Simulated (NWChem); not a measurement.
# One shape, several levels: CH9GeNSi (SMILES [SiH3]N[CH2][GeH3])

We compute a comparison of 3 runs (HF/STO-3G, HF/3-21G, B3LYP/6-31G*) of CH9GeNSi. 

The calculation is run with NWChem 7.3.0.

## Step 1: Starting point

CH9GeNSi has 13 atoms, charge 0, and is taken as a singlet. SMILES: `[SiH3]N[CH2][GeH3]`. The shape is that of a PBE0-D4/def2-TZVP optimisation. This is one conformer, not always the lowest.

Bond lengths: Si1–N2 1.719 Å, N2–C3 1.449 Å, C3–Ge4 1.970 Å, Si1–H5 1.486 Å, Si1–H6 1.495 Å, Si1–H7 1.488 Å, N2–H8 1.008 Å, C3–H9 1.095 Å, C3–H10 1.099 Å, Ge4–H11 1.537 Å, Ge4–H12 1.542 Å, Ge4–H13 1.540 Å. Some angles: Si1–N2–C3 122.7°, N2–C3–Ge4 111.2°, Si1–N2–H8 118.1°, C3–N2–H8 114.1°, N2–Si1–H5 107.4°, N2–Si1–H6 114.8°, N2–Si1–H7 108.5°, N2–C3–H9 109.1°, N2–C3–H10 113.5°, Ge4–C3–H9 107.0°.

## Step 2: Energy and forces at HF/STO-3G (run 1)

run.py

```python
from ase import Atoms
from ase.calculators.nwchem import NWChem

atoms = Atoms(['Si', 'N', 'C', 'Ge', 'H', 'H', 'H', 'H', 'H', 'H', 'H', 'H', 'H'], positions=[
    [-0.835900, 1.848000, -0.930300],
    [-0.674400, 0.300200, -0.201000],
    [0.455800, -0.058100, 0.632300],
    [0.827400, -1.990600, 0.536400],
    [-2.047700, 1.809500, -1.788700],
    [-0.972900, 2.983300, 0.032400],
    [0.381500, 2.117500, -1.742000],
    [-1.513400, -0.222300, -0.004700],
    [1.348500, 0.458700, 0.266100],
    [0.336300, 0.236700, 1.683800],
    [1.296900, -2.367600, -0.877600],
    [-0.479200, -2.748900, 0.843400],
    [1.897500, -2.401000, 1.564900],
])

calc = NWChem(
    label='ch9gensi',
    theory='scf',
    memory='2200 mb',
    basis='STO-3G',
    basispar='spherical bse',
    scf={'nopen': '0', 'rhf': None, 'thresh': '1e-08', 'maxiter': '80'},
)
atoms.calc = calc

forces = atoms.get_forces()
print(f"energy = {atoms.get_potential_energy():.6f} eV")
print("forces (eV/A):")
for s, f in zip(atoms.symbols, forces):
    print(f"{s:2s} {f[0]:10.5f} {f[1]:10.5f} {f[2]:10.5f}")
print("dipole (e A):", atoms.get_dipole_moment().round(4))
```

Run with:

```console
$ export ASE_NWCHEM_COMMAND="nwchem PREFIX.nwi > PREFIX.nwo"
$ python run.py
```

Log:

```text
energy = -66225.855292 eV
forces (eV/A):
Si   -0.19386    1.92180   -0.92436
N    -0.16969    0.56297   -0.76048
C     1.10681   -1.33867    0.57762
Ge    0.06536   -1.42167    0.03450
H     1.39056    0.07641    0.94586
H     0.12439   -1.42316   -1.05431
H    -1.42527   -0.32447    0.89444
H    -0.38196   -0.26786    0.27917
H    -0.29074    0.03882    0.11210
H    -0.00545    0.09775   -0.19895
H    -0.58698    0.51011    1.89310
H     1.79124    0.99198   -0.39950
H    -1.42434    0.57603   -1.39919
dipole (e A): [-0.0484  0.0199  0.0938]
```

The calculator wrote ch9gensi.nwi:

```
title "ch9gensi"

permanent_dir ch9gensi

scratch_dir ch9gensi

start ch9gensi

geometry units angstrom nocenter noautosym noautoz
  Si -8.3589999999999998e-01 1.8480000000000001e+00 -9.3030000000000002e-01
  N  -6.7440000000000000e-01 3.0020000000000002e-01 -2.0100000000000001e-01
  C  4.5579999999999998e-01 -5.8099999999999999e-02 6.3229999999999997e-01
  Ge 8.2740000000000002e-01 -1.9905999999999999e+00 5.3639999999999999e-01
  H  -2.0476999999999999e+00 1.8095000000000001e+00 -1.7887000000000000e+00
  H  -9.7289999999999999e-01 2.9832999999999998e+00 3.2399999999999998e-02
  H  3.8150000000000001e-01 2.1175000000000002e+00 -1.7420000000000000e+00
  H  -1.5134000000000001e+00 -2.2230000000000000e-01 -4.7000000000000002e-03
  H  1.3485000000000000e+00 4.5870000000000000e-01 2.6610000000000000e-01
  H  3.3629999999999999e-01 2.3669999999999999e-01 1.6838000000000000e+00
  H  1.2968999999999999e+00 -2.3675999999999999e+00 -8.7760000000000005e-01
  H  -4.7920000000000001e-01 -2.7488999999999999e+00 8.4340000000000004e-01
  H  1.8975000000000000e+00 -2.4009999999999998e+00 1.5649000000000000e+00
end

memory 2200 mb

basis spherical bse noprint
   * library STO-3G
end

scf
  nopen 0
  rhf
  thresh 1e-08
  maxiter 80
end

task scf gradient
```

ch9gensi.nwo:

```text
Northwest Computational Chemistry Package (NWChem) 7.3.0
             --------------------------------------------------------

           Job information
           ---------------

    nwchem branch   = 7.3.0
    use scalapack   = T
    input           = ch9gensi.nwi
    prefix          = ch9gensi.
    data base       = ch9gensi/ch9gensi.db
    status          = startup
    nproc           =        1

           Memory information
           ------------------

[... 5 lines left out ...]
    hardfail = no
[... 137 lines left out ...]
 Total energy =   -2432.295333
[... 8 lines left out ...]
         Quadratically convergent ROHF
[... 14 lines left out ...]
       Final RHF  results
[... 4 lines left out ...]
      Two-electron energy =   1305.195402504764
[... 53 lines left out ...]
                       ROHF Final Molecular Orbital Analysis
[... 270 lines left out ...]
                 ----------------------------------------
                 |  Time  |  1-e(secs)   |  2-e(secs)   |
                 ----------------------------------------
                 |  CPU   |       0.00   |       1.37   |
                 ----------------------------------------
                 |  WALL  |       0.00   |       1.37   |
                 ----------------------------------------

 Task  times  cpu:        5.5s     wall:        5.5s
 Total times  cpu:        5.6s     wall:        5.6s
```

Run time: 6.9 s. Hardware: 1 thread of Intel Xeon 6975P-C (Granite Rapids), shared host; peak memory 0.1 GiB.

## Step 3: Energy and gradient at HF/3-21G (run 2)

nw.xyz

```xyz
13
CH9GeNSi gradient
Si    -0.835900     1.848000    -0.930300
N     -0.674400     0.300200    -0.201000
C      0.455800    -0.058100     0.632300
Ge     0.827400    -1.990600     0.536400
H     -2.047700     1.809500    -1.788700
H     -0.972900     2.983300     0.032400
H      0.381500     2.117500    -1.742000
H     -1.513400    -0.222300    -0.004700
H      1.348500     0.458700     0.266100
H      0.336300     0.236700     1.683800
H      1.296900    -2.367600    -0.877600
H     -0.479200    -2.748900     0.843400
H      1.897500    -2.401000     1.564900
```

nw.nw

```
start nw
title "CH9GeNSi gradient"
memory total 2200 mb

geometry noautosym nocenter noautoz
  load nw.xyz
end

basis spherical bse
  * library 3-21G
end

scf
  nopen 0
  rhf
  thresh 1e-08
  maxiter 80
end

task scf gradient
```

Run with:

```console
$ nwchem nw.nw > nw.out
```

Log:

```text
[...]
  functions       =    71
[...]
  wavefunction    = RHF
[...]
         Total SCF energy =  -2449.740354128896
      One-electron energy =  -4073.221040867933
      Two-electron energy =   1292.374618734413
 Nuclear repulsion energy =    331.106068004624
        Time for solution =      4.4s
[...]
                         RHF ENERGY GRADIENTS
    atom               coordinates                        gradient
                 x          y          z           x          y          z
   1 Si     -1.579622   3.492214  -1.758012   -0.000022  -0.016207   0.010159
   2 N      -1.274431   0.567296  -0.379835    0.016190   0.013600  -0.007922
   3 C       0.861337  -0.109793   1.194874   -0.019695   0.005192  -0.012915
   4 Ge      1.563559  -3.761689   1.013649    0.002844  -0.000655   0.002105
   5 H      -3.869592   3.419459  -3.380153    0.000102  -0.001388   0.000899
   6 H      -1.838514   5.637620   0.061227    0.000756  -0.000472   0.000147
   7 H       0.720930   4.001495  -3.291903    0.000822  -0.001359   0.001280
   8 H      -2.859911  -0.420086  -0.008882   -0.004771   0.000040   0.002942
   9 H       2.548295   0.866817   0.502856    0.005174   0.001664  -0.002277
  10 H       0.635515   0.447298   3.181921   -0.000053  -0.000719   0.006335
  11 H       2.450786  -4.474115  -1.658424   -0.000749   0.000098   0.000076
[...]
```

It took 6.9 s on 1 thread of Intel Xeon 6975P-C (Granite Rapids), shared host; peak memory 0.099 GiB.

## Step 4: Energy and gradient at B3LYP/6-31G(d) (Cartesian functions) (run 3)

run.xyz

```xyz
13
CH9GeNSi
Si    -0.835900     1.848000    -0.930300
N     -0.674400     0.300200    -0.201000
C      0.455800    -0.058100     0.632300
Ge     0.827400    -1.990600     0.536400
H     -2.047700     1.809500    -1.788700
H     -0.972900     2.983300     0.032400
H      0.381500     2.117500    -1.742000
H     -1.513400    -0.222300    -0.004700
H      1.348500     0.458700     0.266100
H      0.336300     0.236700     1.683800
H      1.296900    -2.367600    -0.877600
H     -0.479200    -2.748900     0.843400
H      1.897500    -2.401000     1.564900
```

run.nw

```
start run
title "CH9GeNSi"
memory total 2200 mb
charge 0
geometry units angstrom noautosym nocenter noautoz
   load run.xyz
end
basis cartesian
   Si library 6-31G*
   N library 6-31G*
   C library 6-31G*
   Ge library 6-31G*
   H library 6-31G*
end
dft
   xc b3lyp
   grid fine
   convergence energy 1e-08
   maxiter 100
   mulliken
end
task dft gradient
```

Run with:

```console
$ nwchem run.nw > run.out
```

Log:

```text
[...]
          Wavefunction type:  closed shell.
          No. of atoms     :    13
          No. of electrons :    68
[...]
          Charge           :     0
          Spin multiplicity:     1
[...]
          AO basis - number of functions:   102
[...]
              XC Information
              --------------
                         B3LYP Method XC Potential
                     Hartree-Fock (Exact) Exchange  0.200
                        Slater Exchange Functional  0.800 local
                    Becke 1988 Exchange Functional  0.720 non-local
              Lee-Yang-Parr Correlation Functional  0.810
                  VWN I RPA Correlation Functional  0.190 local
[...]
 d= 0,ls=0.0,diis     1  -2464.4704686741 -2.80D+03  8.97D-03  1.24D+00     3.7
[...]
 d= 0,ls=0.0,diis     8  -2464.5222288151 -2.68D-09  2.32D-06  1.49D-07    22.9
         Total DFT energy =    -2464.522228815052
      One electron energy =    -4086.095703397353
           Coulomb energy =     1406.170637937399
    Exchange-Corr. energy =     -115.703231359722
 Nuclear repulsion energy =      331.106068004624
[...]
  wavefunction    = closed shell
[...]
```

Wall time 36 s (1 thread of Intel Xeon 6975P-C (Granite Rapids), shared host); peak memory 0.13 GiB.

## Step 5: The series

```
run                               level  Cartesian functions  iteration cap   energy (Eh)  dipole moment (D)  HOMO energy (eV)  LUMO energy (eV)  wall time
  1                           HF/STO-3G                   no             80  -2433.755312               0.52             -7.07             12.65      6.9 s
  2                            HF/3-21G                   no             80  -2449.740354               0.91             -9.52              4.41      6.9 s
  3  B3LYP/6-31G* (Cartesian functions)                  yes            100  -2464.522229               0.82             -6.23              0.55       36 s
```

## Step 6: What came out

| quantity | value |
| --- | --- |
| run 3: total energy | -2464.52223 Eh |
| run 3: dipole moment | 0.82 D |
| run 3: HOMO energy | -6.23 eV |
| run 3: LUMO energy | 0.55 eV |
| run 3: HOMO–LUMO gap | 6.78 eV |
| run 3: largest force on an atom | 0.365 eV/Å |

What this shows: The dipole moment (its size) runs from 0.52 D (HF/STO-3G) to 0.91 D (HF/3-21G). The HOMO–LUMO gap runs from 6.78 eV (B3LYP/6-31G*) to 19.72 eV (HF/STO-3G). The two ends differ in method and basis. In run 1 the basis is minimal, so the values are rough. All runs together took 50 s, the longest 36 s.
